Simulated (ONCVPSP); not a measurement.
# An ONCV potential for platinum, from input to tests

Aim: build the potential from the settings below, then test how well it stands in for the atom: other configurations, scattering, ghost states and the plane-wave cutoff that it needs.

Method: ONCVPSP 4.0.1.1 (patched build), PBE, scalar-relativistic.

## 1. Settings

The settings as typed:

- element: platinum (Pt, Z = 78)
- type: optimised norm-conserving Vanderbilt (ONCV)
- frozen core: [Xe] 4f14
- valence charge: 10
- reference configuration: 5d9 6p1
- partial waves: s scattering state at 0.32 Ha: rc 2.85 bohr, ncon 5, nbas 9, qcut 2.3 1/bohr, 2 projectors, debl 3.6 Ha; 6p: rc 3.20 bohr, ncon 4, nbas 7, qcut 2.2 1/bohr, 2 projectors, debl 1.8 Ha; 5d: rc 1.55 bohr, ncon 3, nbas 6, qcut 6.5 1/bohr, 2 projectors, debl 1.1 Ha; f scattering state at 0.08 Ha: rc 2.95 bohr, ncon 3, nbas 6, qcut 3.6 1/bohr, 2 projectors, debl 0.6 Ha
- local potential: polynomial inside 1.30 bohr (lpopt 5, dvloc0 4 Ha)
- core correction: Teter function, fcfact 3.75, rcfact 1.6

The nodes and maxima of the atom's own shells, from an earlier all-electron run, set the scale for the radii.

All-electron outer shells of the reference configuration (PBE, scalar-relativistic, ld1.x):

| shell | level (eV) | outermost node (bohr) | outermost maximum (bohr) |
| --- | --- | --- | --- |
| 5p | -58.09 | 0.53 | 0.98 |
| 5d | -8.11 | 0.57 | 1.26 |
| 6s | -7.13 | 1.14 | 2.35 |
| 6p | -1.84 | 1.36 | 3.47 |

## 2. Generation

Pt.dat reads:

```
# ATOM AND REFERENCE CONFIGURATION
# atsym  z   nc   nv     iexc    psfile
  Pt 78.00   12    2        4      upf
#
#   n    l    f
    1    0    2.00
    2    0    2.00
    2    1    6.00
    3    0    2.00
    3    1    6.00
    3    2   10.00
    4    0    2.00
    4    1    6.00
    4    2   10.00
    4    3   14.00
    5    0    2.00
    5    1    6.00
    5    2    9.00
    6    1    1.00
#
# PSEUDOPOTENTIAL AND OPTIMIZATION
# lmax
    3
#
#   l,   rc,      ep,       ncon, nbas, qcut
    0    2.85    0.32    5    9    2.30
    1    3.20    0.00    4    7    2.20
    2    1.55    0.00    3    6    6.50
    3    2.95    0.08    3    6    3.60
#
# LOCAL POTENTIAL
# lloc, lpopt,  rc(5),   dvloc0
    4    5    1.30    4.00
#
# VANDERBILT-KLEINMAN-BYLANDER PROJECTORs
# l, nproj, debl
    0    2    3.60
    1    2    1.80
    2    2    1.10
    3    2    0.60
#
# MODEL CORE CHARGE
# icmod, fcfact, rcfact
    3    3.75    1.60
#
# LOG DERIVATIVE ANALYSIS
# epsh1, epsh2, depsh
   -2.00    5.00    0.02
#
# OUTPUT GRID
# rlmax, drl
    6.00    0.01
#
# TEST CONFIGURATIONS
# ncnf
    4
# nvcnf
#   n    l    f
    3
    5    2    9.00
    6    1    0.00
    6    0    1.00
#
    2
    5    2    9.00
    6    1    0.00
#
    2
    5    2    8.00
    6    1    0.00
#
    2
    5    2    7.00
    6    1    0.00
#
```

On the command line:

```
$ oncvpsp.x < Pt.dat > Pt.out
```

What the program wrote to Pt.out (without the consistency checks and plot data):

```text
ONCVPSP  (Optimized Norm-Conservinng Vanderbilt PSeudopotential)
scalar-relativistic version 4.0.1.1, modified

#   n    l    f        energy (Ha)
    1    0    2.00    -2.8826648E+03
    2    0    2.00    -5.0645891E+02
    2    1    6.00    -4.3886229E+02
    3    0    2.00    -1.1902037E+02
    3    1    6.00    -9.9339225E+01
    3    2   10.00    -7.8017936E+01
    4    0    2.00    -2.5634422E+01
    4    1    6.00    -1.9181568E+01
    4    2   10.00    -1.1350151E+01
    4    3   14.00    -2.6495776E+00
    5    0    2.00    -3.8171503E+00
    5    1    6.00    -2.1349921E+00
    5    2    9.00    -2.9821172E-01
    6    1    1.00    -6.7451353E-02

Reference configufation results
  iterations    28
  all-electron total energy (Ha)   -1.84133300D+04

Begin loop to  construct optimized pseudo wave functions
and semi-local pseudopoentials for all angular momenta

WARNING wellstate: moderately localized bound state found for n= 6 l=  0
WARNING scattering state with energy  0.05000000
WARNING will be used for the first projector

   Wellstate for l =  0  n =  7
     eigenvalue =   0.0500
     asymptotic potential =   0.5500
     half-point radius = 12.0488

   Wellstate for l =  0  n = 10
     eigenvalue =   3.6500
     asymptotic potential =   4.1500
     half-point radius =  5.3157

Calculating optimized projector #   1

 for l=   0

    Fraction of norm inside rc  0.098887
    Optimizing pswf for qcut=   2.31 a_B^-1,  ecut=   2.66 Ha
    Residual kinetic energy error=  2.24D-03 Ha

    Energy error per electron        Cutoff
         Ha          eV             Ha
         0.01000     0.27211        1.31
         0.00100     0.02721        4.63
         0.00010     0.00272       23.26
         0.00001     0.00027       28.33

Calculating optimized projector #   2

 for l=   0

    Fraction of norm inside rc  0.133720
    Optimizing pswf for qcut=   2.31 a_B^-1,  ecut=   2.66 Ha
    Residual kinetic energy error=  4.57D-01 Ha

    Energy error per electron        Cutoff
         Ha          eV             Ha
         0.01000     0.27211       16.22
         0.00100     0.02721       32.49
         0.00010     0.00272       37.03
         0.00001     0.00027       40.23

   Wellstate for l =  1  n =  8
     eigenvalue =   1.7325
     asymptotic potential =   2.2325
     half-point radius =  5.0725

Calculating optimized projector #   1

 for l=   1

    Fraction of norm inside rc  0.261087
    Optimizing pswf for qcut=   2.20 a_B^-1,  ecut=   2.43 Ha
    Residual kinetic energy error=  6.79D-04 Ha

    Energy error per electron        Cutoff
         Ha          eV             Ha
         0.01000     0.27211        0.59
         0.00100     0.02721        2.03
         0.00010     0.00272       10.26
         0.00001     0.00027       13.66

Calculating optimized projector #   2

 for l=   1

    Fraction of norm inside rc  0.238398
    Optimizing pswf for qcut=   2.20 a_B^-1,  ecut=   2.43 Ha
    Residual kinetic energy error=  6.79D-02 Ha

    Energy error per electron        Cutoff
         Ha          eV             Ha
         0.01000     0.27211        4.59
         0.00100     0.02721       15.09
         0.00010     0.00272       18.52
         0.00001     0.00027       20.61

   Wellstate for l =  2  n =  6
     eigenvalue =   0.8018
     asymptotic potential =   1.3018
     half-point radius =  3.7136

Calculating optimized projector #   1

 for l=   2

    Fraction of norm inside rc  0.520120
    Optimizing pswf for qcut=   6.51 a_B^-1,  ecut=  21.17 Ha
    Residual kinetic energy error=  1.49D-04 Ha

    Energy error per electron        Cutoff
         Ha          eV             Ha
         0.01000     0.27211       14.46
         0.00100     0.02721       18.41
         0.00010     0.00272       22.68
         0.00001     0.00027       50.03

Calculating optimized projector #   2

 for l=   2

    Fraction of norm inside rc  0.135060
    Optimizing pswf for qcut=   6.51 a_B^-1,  ecut=  21.17 Ha
    Residual kinetic energy error=  1.03D-04 Ha

    Energy error per electron        Cutoff
         Ha          eV             Ha
         0.01000     0.27211       13.58
         0.00100     0.02721       17.80
         0.00010     0.00272       21.13
         0.00001     0.00027       33.35

   Wellstate for l =  3  n =  5
     eigenvalue =   0.0800
     asymptotic potential =   0.5800
     half-point radius = 24.8558

   Wellstate for l =  3  n =  6
     eigenvalue =   0.6800
     asymptotic potential =   1.1800
     half-point radius =  7.5622

Calculating optimized projector #   1

 for l=   3

    Fraction of norm inside rc  0.000723
    Optimizing pswf for qcut=   3.60 a_B^-1,  ecut=   6.48 Ha
    Residual kinetic energy error=  2.19D-07 Ha

    Energy error per electron        Cutoff
         Ha          eV             Ha
         0.01000     0.27211        0.21
         0.00100     0.02721        0.43
         0.00010     0.00272        1.31
         0.00001     0.00027        3.47

Calculating optimized projector #   2

 for l=   3

    Fraction of norm inside rc  0.223876
    Optimizing pswf for qcut=   3.60 a_B^-1,  ecut=   6.48 Ha
    Residual kinetic energy error=  7.40D-04 Ha

    Energy error per electron        Cutoff
         Ha          eV             Ha
         0.01000     0.27211        4.15
         0.00100     0.02721        6.25
         0.00010     0.00272       10.32
         0.00001     0.00027       19.22

Construct Vanderbilt / Kleinmman-Bylander projectors

B matrix Hermiticity error, ll=   0
   1   2    7.4532E-05

  Orthonormal projector coefficients  9.5671E+00  1.9014E+00

B matrix Hermiticity error, ll=   1
   1   2   -5.8319E-05

  Orthonormal projector coefficients  4.4011E+00  5.4664E-01

B matrix Hermiticity error, ll=   2
   1   2    1.4126E-04

  Orthonormal projector coefficients  1.1653E+00 -7.1751E-01

B matrix Hermiticity error, ll=   3
   1   2    4.4175E-07

  Orthonormal projector coefficients -8.6890E+01 -1.5022E+00

Model core correction analysis
  based on d2Exc/dn_idn_j

d2excae - all-electron derivatives

   -1.750058D-02   -4.414597D-03
   -4.412461D-03   -2.739603D-02

d2excps - pseudofunction derivatives with no core correction

   -2.625996D-02   -4.889199D-03
   -4.886948D-03   -2.763549D-02

rms 2nd derivative error    4.394155E-03

rmatch, rhocmatch    1.3096    3.7800

Teter function model core charge with specified parameters

d2excps - pseudofunction derivatives with core correction

   -1.657193D-02   -4.251027D-03
   -4.249021D-03   -2.674747D-02

rms 2nd derivative error    5.780332E-04

Pseudoatom total energy  -26.596555

Diagnostic tests using Vanderbilt-Kleinman-Bylander pseudopotentials
  1 or more projectors used as specified by nproj input data

   l    rcore       rmatch      e in        delta e   norm test  slope test

   0   2.8502666   2.9368069   0.0500000  -0.0000005   0.9998859   0.9998859
   0   2.8502666   2.9368069   3.6500000   0.0000067   1.0001651   1.0001651

   1   3.2125145   3.3100534  -0.0674514   0.0000000   1.0000053   0.9999972
   1   3.2125145   3.3100534   1.7325486   0.0000169   1.0000623   1.0000623

   2   1.5577201   1.6050159  -0.2982117  -0.0000131   1.0000993   1.0000668
   2   1.5577201   1.6050159   0.8017883  -0.0000388   1.0003240   1.0003240

   3   2.9544277   3.0441306   0.0800000  -0.0000435   0.9999953   0.9999953
   3   2.9544277   3.0441306   0.6800000  -0.0000159   1.0000180   1.0000180

 Testing for bound ghosts
   n   l    E NL Schr. Eq   E Basis Diag.   E Cutoff

       0                       -0.263647     43.50  WARNING - GHOST(-)

   2   1       -0.067451       -0.062359     21.37

   3   2       -0.298225       -0.292606     75.69

       3                      -80.997185     24.20  WARNING - GHOST(-)

 Testing for highly-localized positive-energy ghosts
       l    <radius>/rc     E Basis Diag.   E Cutoff

       0        0.247519        0.303073     43.50  WARNING - GHOST(+)

       1        0.303659        1.098039     21.37  WARNING - GHOST(+)

Test configuration 0

   n   l     f        eae           eps        diff
   1   0  2.0000-2882.66484522
   2   0  2.0000 -506.45891313
   2   1  6.0000 -438.86229266
   3   0  2.0000 -119.02037242
   3   1  6.0000  -99.33922529
   3   2 10.0000  -78.01793597
   4   0  2.0000  -25.63442241
   4   1  6.0000  -19.18156777
   4   2 10.0000  -11.35015059
   4   3 14.0000   -2.64957764
   5   0  2.0000   -3.81715026
   5   1  6.0000   -2.13499206
   5   2  9.0000   -0.29821172   -0.29822486   -1.31D-05
   6   1  1.0000   -0.06745135   -0.06745135    3.84D-09

    Total energies and differences
      AE_ref= -1.84133300D+04  AE_tst= -1.84133300D+04  dif=  0.00D+00
      PS_ref= -2.65965553D+01  PS_tst= -2.65965553D+01  dif= -1.07D-14
      PSP excitation error=  1.07D-14

Test configuration 1

   n   l     f        eae           eps        diff
   1   0  2.0000-2882.58977367
   2   0  2.0000 -506.38549181
   2   1  6.0000 -438.78887724
   3   0  2.0000 -118.94638657
   3   1  6.0000  -99.26524108
   3   2 10.0000  -77.94410828
   4   0  2.0000  -25.56009571
   4   1  6.0000  -19.10726267
   4   2 10.0000  -11.27592159
   4   3 14.0000   -2.57529182
   5   0  2.0000   -3.74179352
   5   1  6.0000   -2.05865417
   5   2  9.0000   -0.22568882   -0.22476586    9.23D-04
   6   0  1.0000   -0.20797764   -0.20921012   -1.23D-03

    Total energies and differences
      AE_ref= -1.84133300D+04  AE_tst= -1.84135155D+04  dif= -1.86D-01
      PS_ref= -2.65965553D+01  PS_tst= -2.67839666D+01  dif= -1.87D-01
      PSP excitation error=  1.85D-03

Test configuration 2

   n   l     f        eae           eps        diff
   1   0  2.0000-2882.89240984
   2   0  2.0000 -506.68531004
   2   1  6.0000 -439.08875233
   3   0  2.0000 -119.24688898
   3   1  6.0000  -99.56574982
   3   2 10.0000  -78.24436605
   4   0  2.0000  -25.86106209
   4   1  6.0000  -19.40820667
   4   2 10.0000  -11.57675623
   4   3 14.0000   -2.87621042
   5   0  2.0000   -4.04436786
   5   1  6.0000   -2.36315234
   5   2  9.0000   -0.52566799   -0.52629352   -6.26D-04

    Total energies and differences
      AE_ref= -1.84133300D+04  AE_tst= -1.84131776D+04  dif=  1.52D-01
      PS_ref= -2.65965553D+01  PS_tst= -2.64436719D+01  dif=  1.53D-01
      PSP excitation error= -5.56D-04

Test configuration 3

   n   l     f        eae           eps        diff
   1   0  2.0000-2883.36447650
   2   0  2.0000 -507.15873813
   2   1  6.0000 -439.56215014
   3   0  2.0000 -119.71931376
   3   1  6.0000 -100.03816843
   3   2 10.0000  -78.71701409
   4   0  2.0000  -26.33295258
   4   1  6.0000  -19.88008133
   4   2 10.0000  -12.04865177
   4   3 14.0000   -3.34775115
   5   0  2.0000   -4.51160619
   5   1  6.0000   -2.82397749
   5   2  8.0000   -0.95099938   -0.95740496   -6.41D-03

    Total energies and differences
      AE_ref= -1.84133300D+04  AE_tst= -1.84124439D+04  dif=  8.86D-01
      PS_ref= -2.65965553D+01  PS_tst= -2.57066696D+01  dif=  8.90D-01
      PSP excitation error= -3.82D-03

Test configuration 4

psatom: WARNING lschvkbb convergence error n,l,iter=   2   1   3
ea(ii),et,emin,emax -6.745135E-02 -7.419648E-02 -7.419648E-02 -7.419648E-02
run_config: WARNING for fully non-local PS atom, stg. 1
 WARNING no output for configuration 5
```

Run time: 7.8 s. Hardware: 1 thread of Neoverse-N1, shared host.

The projector energies used in the s channel were 0.050, 3.650 Ha; the program set a typed value aside.

All-electron and pseudo partial waves u(r) = r·R(r), from the program's wave files:

```csv
r (bohr),5d AE,5d PS
0.160,0.1505,0.0092
0.320,-0.3776,0.0670
0.480,-0.2330,0.1948
0.640,0.1713,0.3768
0.800,0.5134,0.5706
0.960,0.7245,0.7293
1.120,0.8229,0.8220
1.280,0.8448,0.8458
1.440,0.8205,0.8208
1.600,0.7714,0.7713
1.760,0.7106,0.7105
1.920,0.6461,0.6460
2.080,0.5824,0.5823
2.240,0.5218,0.5218
2.400,0.4657,0.4656
2.560,0.4144,0.4143
2.720,0.3680,0.3679
2.880,0.3263,0.3263
3.040,0.2891,0.2890
3.200,0.2559,0.2559
3.360,0.2264,0.2264
3.520,0.2003,0.2003
3.680,0.1771,0.1771
3.840,0.1567,0.1566
4.000,0.1385,0.1385
4.160,0.1225,0.1225
```

Densities times 4π (e/bohr³); a dash where the program caps the true core:

```csv
r (bohr),pseudo valence,true core,model core
0.160,0.02989,–,13.92
0.480,1.484,–,12
0.800,4.584,–,8.881
1.120,4.858,8.573,5.591
1.440,2.939,2.103,2.944
1.760,1.486,0.4758,1.261
2.080,0.7295,0.1051,0.4185
2.400,0.3663,0.02325,0.09778
2.720,0.1924,0.00519,0.01257
3.040,0.1065,0.001173,0.0002375
3.360,0.06233,0.0002683,0.0002402
3.680,0.0386,6.202e-05,0.0002081
4.000,0.02517,1.446e-05,2.255e-05
```

## 3. Transferability, from the output's test configurations

1 test gave no usable energy difference (5d7 6p0).

Energies count from the reference configuration 5d9 6p1; the error is all-electron less pseudo.

```csv
valence configuration,charge,ΔE all-electron (eV),error AE − PS (meV)
5d9 6s1 6p0,0,-5.049,+50
5d9 6p0,+1,4.145,-15
5d8 6p0,+2,24.111,-104
```

## 4. Logarithmic derivatives

Taken from the files of the generation run. The phase is arctan(r·R′/R) of the radial function R, unwrapped, with energies in Ha. A pole is an energy at which the radial function vanishes at the test radius. The pseudo phase is shifted by a multiple of π to meet the all-electron one at the reference energy. Levels narrower than the energy grid can be missing from the poles. The last column is the largest difference on the grid between −0.5 and +0.5 Ha.

| channel | radius (bohr) | reference (Ha) | poles AE | poles PS | window around the reference with phases within 0.05 rad (Ha) | largest difference near zero (rad) |
| --- | --- | --- | --- | --- | --- | --- |
| s | 2.88 | 0.05 | 0.38, 3.95 | 0.28, 0.41, 3.95 | below 0.3 | 3.128 |
| p | 3.25 | -0.07 | 0.66, 3.49 | 0.65, 1.10, 3.46 | below 1.0 | 0.002 |
| d | 1.58 | -0.30 | 1.63 | 1.63 | the whole range | 0.000 |
| f | 2.99 | 0.08 | 1.42, 3.84 | 1.44 | below 1.9 | 0.000 |

Phases (rad) along the scan:

```csv
E (Ha),s AE,s PS,d AE,d PS
-1.98,1.323,1.321,0.852,0.852
-1.62,1.275,1.273,0.623,0.623
-1.26,1.188,1.184,0.223,0.223
-0.90,0.974,0.963,-0.346,-0.346
-0.54,0.024,-0.012,-0.828,-0.828
-0.18,-1.208,-1.211,-1.115,-1.115
0.18,-1.493,-1.495,-1.282,-1.282
0.54,-1.622,-4.757,-1.390,-1.390
0.90,-1.734,-4.868,-1.465,-1.465
1.26,-1.908,-5.040,-1.522,-1.522
1.62,-2.495,-5.617,-1.569,-1.569
1.98,-4.008,-7.152,-1.610,-1.610
2.34,-4.423,-7.567,-1.648,-1.648
2.70,-4.554,-7.697,-1.686,-1.686
3.06,-4.621,-7.763,-1.726,-1.726
3.42,-4.664,-7.806,-1.770,-1.771
3.78,-4.698,-7.840,-1.823,-1.825
4.14,-4.728,-7.870,-1.891,-1.894
4.50,-4.758,-7.903,-1.984,-1.991
4.86,-4.793,-7.949,-2.124,-2.140
```

## 5. Convergence and ghost test

From the same output: the cutoffs (Ha) at which the residual kinetic energy of the hardest occupied pseudo-wave falls to 1 and 0.1 mHa per electron are 18 Ha and 23 Ha.

The program's own ghost test: GHOST(-) flagged for f at -2204.0 eV (a further GHOST(-) flag falls on a real empty level of the atom); GHOST(+) flagged for s at 8.2 eV, p at 29.9 eV.

Cutoff (Ha) at which the first wave of each channel reaches a given error (Ha per electron):

```csv
error,s,p,d,f
1.0e-02,1.3,0.6,14.5,0.2
3.2e-03,2.4,0.9,16.4,0.3
1.0e-03,4.6,2.0,18.4,0.4
3.2e-04,13.5,4.0,20.1,0.7
1.0e-04,23.3,10.3,22.7,1.3
3.2e-05,26.1,12.6,32.5,2.3
1.0e-05,28.3,13.7,50.0,3.5
```

## 6. Outcome

| quantity | value |
| --- | --- |
| cutoffs for 1 and 0.1 mHa per electron, occupied waves | 18 Ha and 23 Ha |
| bound ghosts | f at -2204.05 eV |
| GHOST(+) flags | s at 8 eV, p at 30 eV |
| largest test error (AE − PS) | -104 meV, for 5d8 6p0 (1 test unsolved) |
| largest phase difference near zero energy, channels read | 3.128 rad |
| rms error of d²Exc/dn², without and with the model core | 4.39 and 0.58 mHa |
| projector energies reset by the program | s: 0.050, 3.650 Ha |

It has a bound ghost (f), a state that the atom doesn't have, and that rules the file out. By total energies transferability is poor: the largest error is 104 meV on 24.1 eV, for 5d8 6p0. Of the tests 1 gave no usable energy difference, which is a warning in itself. By its cutoff, 18 Ha for the looser tolerance, it is of middling hardness. At the looser tolerance the 5d wave is the slowest; 6p needs 2 Ha. Of the channels read, s scatters worst near zero energy, by up to 3.13 rad. A step near π is an extra or missing state, not a misfit of shape. The program also flags highly localised states, GHOST(+) (s, p). These are tests on the free atom; a crystal test is still owed.
